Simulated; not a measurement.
# KVSe4Cl2: one geometry, two states

Aim: solve KVSe4Cl2 (a known structure type filled with other elements, at an estimated volume) from each of its saved states, at one geometry and mesh, and see which is lowest and how they differ.

All numbers below are computed with an electronic-structure code (DFT, PBE, with U_eff = 1.29 eV on V d, plane waves, PAW).

### Step 1. Geometry

It takes space group Ama2 (No. 40, orthorhombic). Conventional cell: a = 7.799 Å, b = 19.165 Å, c = 5.736 Å, α = 90.00°, β = 90.00°, γ = 90.00°. Around K (site symmetry m) lie 9 Se at 3.49 to 3.95 Å. V (site symmetry m) has 4 Se at 2.40 to 2.47 Å and 1 Cl at 2.73 Å as nearest neighbours. Se (site symmetry m) is surrounded by 1 V at 2.47 Å and 3 Cl at 2.48 to 2.57 Å and 1 K at 3.55 Å. Cl (site symmetry m) is surrounded by 4 Se at 2.39 to 2.57 Å and 1 V at 2.73 Å. Se (site symmetry 1) has 2 Cl at 2.39 to 2.45 Å and 1 V at 2.45 Å as nearest neighbours. Cl (site symmetry 2) is surrounded by 4 Se at 2.45 to 2.48 Å. Only part of the 7 independent sites is listed.

The coordinates stand in the input below.

The states: A, V3 up, V4 up (collinear spin); B, V3 up, V4 down (collinear spin). Each run reads its own saved solution as saved_state.

### Step 2. State A: the run

input.yaml

```yaml
crystal:
  lattice:
    - [-7.798615, 0.0, 0.0]
    - [0.0, 0.0, 5.735653]
    - [0.0, 9.582425, 2.867827]
  atoms:
    - { symbol: K, position: [0.75, 0.4585, 0.362] }
    - { symbol: K, position: [0.25, 0.8205, 0.638] }
    - { symbol: V, position: [0.75, 0.9982, 0.77926], spin: 2.0 }
    - { symbol: V, position: [0.25, 0.77746, 0.22074], spin: 2.0 }
    - { symbol: Se, position: [0.75, 0.64814, 0.99196] }
    - { symbol: Se, position: [0.25, 0.6401, 0.00804] }
    - { symbol: Cl, position: [0.75, 0.47267, 0.78263] }
    - { symbol: Cl, position: [0.25, 0.2553, 0.21737] }
    - { symbol: Se, position: [0.00575, 0.24472, 0.782] }
    - { symbol: Se, position: [0.99425, 0.02672, 0.218] }
    - { symbol: Se, position: [0.49425, 0.24472, 0.782] }
    - { symbol: Se, position: [0.50575, 0.02672, 0.218] }
    - { symbol: Cl, position: [0.0, 0.91155, 0.0] }
    - { symbol: Cl, position: [0.5, 0.91155, 0.0] }
    - { symbol: Se, position: [0.75, 0.85879, 0.57522] }
    - { symbol: Se, position: [0.25, 0.43401, 0.42478] }
  symmetry: { detect: false, time_reversal: true }
kpoints:
  mp_grid: { grid: [3, 4, 4], shift: [0, 0, 0] }
magnetization:
  spin_polarized: true
scf:
  occupations: { method: fermi_dirac }
  lower_state_search: "off"
  max_iter: 200
hamiltonian:
  pseudopotentials: { kind: paw }
  xc: pbe
  hubbard:
    sites: [{ species: V, l: d, u_eff: 1.29 }]
    projectors: all-electron-ortho-atomic
basis:
  ecutwfc: 420
  fft_grid_basis: typed
output:
  forces: true
  stress: true
  eigenvalues: true
  populations: true
  elf: true
  write_potential: true
  volumetric_format: npy
  dos:
    e_range: [-12, 8]
    de: 0.05
    projected: { site_lists: { Cl: [Cl], K: [K], Se: [Se], V: [V] } }
checkpoint:
  read: saved_state
```

Output, shortened:

```text
Warning: checkpoint.read: basis.xc_grid differs: saved 1, current 2 (points along each axis for each point of the dense box; where the key is left out runs that use forces, runs that use the stress, dielectric runs by a finite field, finite-displacement phonons, runs of [...]
Warning: RAYON_NUM_THREADS=2 ignored (pool sized by the plan → 2); use --threads N
K: projections on atomic orbitals take those of the free atom [Ne] 3s2 3p6 4s1, of charge +0.00 (hamiltonian.pseudopotentials.projection_atoms); the dataset's partial waves leave at most 2.3e-7 of an orbital's norm unspanned inside its sphere
V: projections on atomic orbitals take those of the free atom [Ne] 3s2 3p6 3d3 4s2, of charge +0.00 (hamiltonian.pseudopotentials.projection_atoms); the dataset's partial waves leave at most 5.8e-7 of an orbital's norm unspanned inside its sphere
Se: projections on atomic orbitals take those of the free atom [Ar] 3d10 4s2 4p4, of charge +0.00 (hamiltonian.pseudopotentials.projection_atoms); the dataset's partial waves leave at most 2.3e-6 of an orbital's norm unspanned inside its sphere
Cl: projections on atomic orbitals take those of the free atom [Ne] 3s2 3p5, of charge +0.00 (hamiltonian.pseudopotentials.projection_atoms); the dataset's partial waves leave at most 2.1e-7 of an orbital's norm unspanned inside its sphere
[...]
Pseudopotentials: kind: paw
Pseudopotential: K, paw, valence charge 9, recommended cutoff 420 eV (normal), K.paw
Pseudopotential: V, paw, valence charge 13, recommended cutoff 420 eV (normal), V.paw
[...]
Absolute magnetization: 5.1928 μB (∫|ρ↑−ρ↓|, with the PAW one-centre terms)
Spin contamination: 1.1625 ħ² per cell (⟨S²⟩ above its minimum at these occupations)
[...]
Free energy (F): -56962.544111 eV
[...]
E sigma→0 (E₀):  -56962.278205 eV
Entropy (-TS):   -0.531814 eV (-33.238 meV/atom)
Fermi energy:    6.433149 eV
[...]
--- Forces (eV/Å), atoms counted from 1 ---
  atom   1  K      0.00000006     0.13794651     0.03554613
  atom   2  K     -0.00000018    -0.13798651     0.03554627
  atom   3  V     -0.00000008    -0.31651870     0.31232731
  atom   4  V     -0.00000008     0.31652844     0.31233285
  atom   5  Se    -0.00000001     0.67770938    -1.49633465
  atom   6  Se    -0.00000002    -0.67768692    -1.49631361
  atom   7  Cl    -0.00000011    -0.36937131    -0.29144676
  atom   8  Cl     0.00000010     0.36933679    -0.29140424
[...]
--- Stress (GPa, compression-positive) ---
        9.710935       0.000000       0.000000
        0.000000       8.250493       0.000013
        0.000000       0.000012      10.683303
  P = ⅓ Tr σ = 9.5482 GPa (95.482 kbar)
--- Band table (eV; the first three rows and the last of 52) ---
[...]
Occupation matrices written to <dir>
--- Löwdin populations: 16 sites ---
  site symbol       q [e]    m [muB]
     0      K      8.3076    -0.0004
     1      K      8.3076    -0.0004
     2      V     12.2383     2.0790
     3      V     12.2383     2.0790
     4     Se     16.1502    -0.0857
     5     Se     16.1502    -0.0857
     6     Cl      6.9236    -0.0466
     7     Cl      6.9236    -0.0466
     8     Se     16.1974    -0.0733
     9     Se     16.1974    -0.0733
    10     Se     16.1974    -0.0733
    11     Se     16.1974    -0.0733
    12     Cl      6.9449    -0.0515
    13     Cl      6.9449    -0.0515
    14     Se     16.5186    -0.2061
    15     Se     16.5186    -0.2061
  spilling = 0.005219 (of n_electrons = 200.000000)
```

Run time: 5.9 min. Hardware: 2 threads of an x86-64 CPU, shared host; peak memory 2.5 GiB.

### Step 3. State A: levels and charges

States per cell by energy window, from dos.tsv and pdos.tsv (tetrahedra; eV from the Fermi level):

| from | to | total | up | down | Cl p | Se p | V d |
| --- | --- | --- | --- | --- | --- | --- | --- |
| -8.0 | -7.0 | 4.00 | 2.00 | 2.00 | 2.64 | 1.21 | 0.08 |
| -7.0 | -6.0 | 11.58 | 5.77 | 5.81 | 7.26 | 3.37 | 0.20 |
| -6.0 | -5.0 | 6.21 | 3.10 | 3.10 | 3.75 | 1.74 | 0.08 |
| -5.0 | -4.0 | 2.23 | 1.13 | 1.10 | 1.49 | 0.48 | 0.02 |
| -4.0 | -3.0 | 5.35 | 3.33 | 2.03 | 0.22 | 4.02 | 0.60 |
| -3.0 | -2.0 | 13.22 | 6.54 | 6.68 | 0.62 | 9.40 | 2.48 |
| -2.0 | -1.0 | 9.18 | 4.16 | 5.02 | 0.52 | 6.63 | 1.29 |
| -1.0 | 0.0 | 11.48 | 7.08 | 4.42 | 1.75 | 6.68 | 2.44 |
| 0.0 | 1.0 | 11.81 | 6.56 | 5.25 | 2.82 | 7.05 | 1.32 |
| 1.0 | 2.0 | 8.83 | 6.35 | 2.47 | 0.80 | 3.01 | 4.27 |
| 2.0 | 3.0 | 8.13 | 0.00 | 8.13 | 0.30 | 1.16 | 6.00 |
| 3.0 | 4.0 | 0.84 | 0.49 | 0.35 | 0.01 | 0.09 | 0.02 |
| 4.0 | 5.0 | 6.62 | 3.63 | 2.99 | 0.04 | 0.42 | 0.15 |

By element, from the tables in the log (a charge is positive for electrons lost): Löwdin charges also hold the electrons that the projection spills.

| element | atoms | Löwdin charge (e) | sphere moment, size (μB) |
| --- | --- | --- | --- |
| K | 2 | +0.69 | 0.00 |
| V | 2 | +0.76 | 1.70 |
| Se | 8 | -0.52 to -0.15 | 0.04 to 0.10 |
| Cl | 4 | +0.06 to +0.08 | 0.04 |

The Löwdin projection spills 0.5 % of the electrons and depends on the orbitals chosen; where it disagrees with Bader's partition, neither is an observable.

Occupation eigenvalues of the Hubbard shells:

| atom | shell | spin | eigenvalues |
| --- | --- | --- | --- |
| V3 | d | up | 0.35 0.39 0.41 0.86 0.90 |
| V3 | d | down | 0.08 0.09 0.21 0.23 0.24 |
| V4 | d | up | 0.35 0.39 0.41 0.86 0.90 |
| V4 | d | down | 0.08 0.09 0.21 0.23 0.24 |

The main site moments: V3 up, V4 up.

### Step 4. State B: the run

input.yaml: that of step 2 with these lines changed.

```diff
@@ -9,3 +9,3 @@
     - { symbol: V, position: [0.75, 0.9982, 0.77926], spin: 2.0 }
-    - { symbol: V, position: [0.25, 0.77746, 0.22074], spin: 2.0 }
+    - { symbol: V, position: [0.25, 0.77746, 0.22074], spin: -2.0 }
     - { symbol: Se, position: [0.75, 0.64814, 0.99196] }
@@ -22,3 +22,2 @@
     - { symbol: Se, position: [0.25, 0.43401, 0.42478] }
-  symmetry: { detect: false, time_reversal: true }
 kpoints:
```

Output, shortened:

```text
Warning: checkpoint.read: basis.xc_grid differs: saved 1, current 2 (points along each axis for each point of the dense box; where the key is left out runs that use forces, runs that use the stress, dielectric runs by a finite field, finite-displacement phonons, runs of [...]
Warning: RAYON_NUM_THREADS=2 ignored (pool sized by the plan → 2); use --threads N
K: projections on atomic orbitals take those of the free atom [Ne] 3s2 3p6 4s1, of charge +0.00 (hamiltonian.pseudopotentials.projection_atoms); the dataset's partial waves leave at most 2.3e-7 of an orbital's norm unspanned inside its sphere
V: projections on atomic orbitals take those of the free atom [Ne] 3s2 3p6 3d3 4s2, of charge +0.00 (hamiltonian.pseudopotentials.projection_atoms); the dataset's partial waves leave at most 5.8e-7 of an orbital's norm unspanned inside its sphere
[...]
  atom   5  Se     0.00000000     0.66816927    -1.46901161
  atom   6  Se     0.00000000    -0.66816230    -1.46898655
  atom   7  Cl     0.00000000    -0.36248140    -0.33677426
  atom   8  Cl     0.00000000     0.36256321    -0.33677535
[...]
--- Stress (GPa, compression-positive) ---
        9.741769       0.000000       0.000000
        0.000000       8.255951      -0.000048
        0.000000      -0.000050      10.643700
  P = ⅓ Tr σ = 9.5471 GPa (95.471 kbar)
--- Band table (eV; the first three rows and the last of 40) ---
[...]
Occupation matrices written to <dir>
--- Löwdin populations: 16 sites ---
  site symbol       q [e]    m [muB]
     0      K      8.3080    -0.0006
     1      K      8.3080     0.0006
     2      V     12.2385     2.0628
     3      V     12.2386    -2.0628
     4     Se     16.1497     0.0205
     5     Se     16.1497    -0.0207
     6     Cl      6.9234    -0.0678
     7     Cl      6.9234     0.0678
     8     Se     16.1959    -0.0431
     9     Se     16.1959     0.0431
    10     Se     16.1959    -0.0431
    11     Se     16.1959     0.0431
    12     Cl      6.9460    -0.0000
    13     Cl      6.9460    -0.0000
    14     Se     16.5203    -0.2426
    15     Se     16.5203     0.2426
  spilling = 0.005223 (of n_electrons = 200.000000)
```

It took 3.2 min on 2 threads of an x86-64 CPU, shared host; peak memory 2.2 GiB.

### Step 5. State B: levels and charges

Counts of states in windows (eV from the Fermi level; tetrahedra), total and projected:

| from | to | total | up | down | Cl p | Se p | V d |
| --- | --- | --- | --- | --- | --- | --- | --- |
| -8.0 | -7.0 | 4.00 | 2.00 | 2.00 | 2.64 | 1.21 | 0.08 |
| -7.0 | -6.0 | 11.54 | 5.78 | 5.78 | 7.24 | 3.37 | 0.20 |
| -6.0 | -5.0 | 6.19 | 3.10 | 3.10 | 3.74 | 1.74 | 0.08 |
| -5.0 | -4.0 | 2.26 | 1.13 | 1.13 | 1.52 | 0.48 | 0.02 |
| -4.0 | -3.0 | 4.71 | 2.35 | 2.35 | 0.20 | 3.57 | 0.49 |
| -3.0 | -2.0 | 13.80 | 6.91 | 6.91 | 0.64 | 9.89 | 2.52 |
| -2.0 | -1.0 | 9.21 | 4.60 | 4.61 | 0.53 | 6.56 | 1.37 |
| -1.0 | 0.0 | 11.80 | 5.90 | 5.90 | 1.81 | 6.84 | 2.50 |
| 0.0 | 1.0 | 11.26 | 5.63 | 5.63 | 2.73 | 6.83 | 1.11 |
| 1.0 | 2.0 | 7.27 | 3.64 | 3.64 | 0.76 | 2.76 | 3.18 |
| 2.0 | 3.0 | 9.93 | 4.97 | 4.97 | 0.37 | 1.48 | 7.22 |
| 3.0 | 4.0 | 0.82 | 0.41 | 0.41 | 0.01 | 0.08 | 0.02 |
| 4.0 | 5.0 | 6.64 | 3.32 | 3.32 | 0.04 | 0.42 | 0.16 |

By element, from the tables in the log (a charge is positive for electrons lost): Löwdin charges also hold the electrons that the projection spills.

| element | atoms | Löwdin charge (e) | sphere moment, size (μB) |
| --- | --- | --- | --- |
| K | 2 | +0.69 | 0.00 |
| V | 2 | +0.76 | 1.69 |
| Se | 8 | -0.52 to -0.15 | 0.01 to 0.12 |
| Cl | 4 | +0.05 to +0.08 | 0.00 to 0.05 |

Löwdin charges rest on a small set of atomic orbitals that misses 0.5 % of the electrons, so they need not add up to the cell's charge and can differ from Bader's even in sign.

Occupation eigenvalues of the Hubbard shells:

| atom | shell | spin | eigenvalues |
| --- | --- | --- | --- |
| V3 | d | up | 0.34 0.39 0.40 0.86 0.91 |
| V3 | d | down | 0.09 0.09 0.21 0.24 0.24 |
| V4 | d | up | 0.09 0.09 0.21 0.24 0.24 |
| V4 | d | down | 0.34 0.39 0.40 0.86 0.91 |

The main site moments: V3 up, V4 down.

### Step 6. The states side by side

| state | free energy (meV/atom) | largest site moment (μB) | size of the net moment (μB/cell) | gap (eV) | pressure (GPa) | largest force (eV/Å) | SCF cycles |
| --- | --- | --- | --- | --- | --- | --- | --- |
| A | 0.6 | 1.70 | 3.16 | metal | 9.5 | 2.44 | 20 |
| B | 0.0 | 1.69 | 0.00 | metal | 9.5 | 2.42 | 16 |

States B and A are level within 1 meV per atom. The atoms are far from rest (forces to 2.4 eV/Å), so order and character hold for this geometry alone.
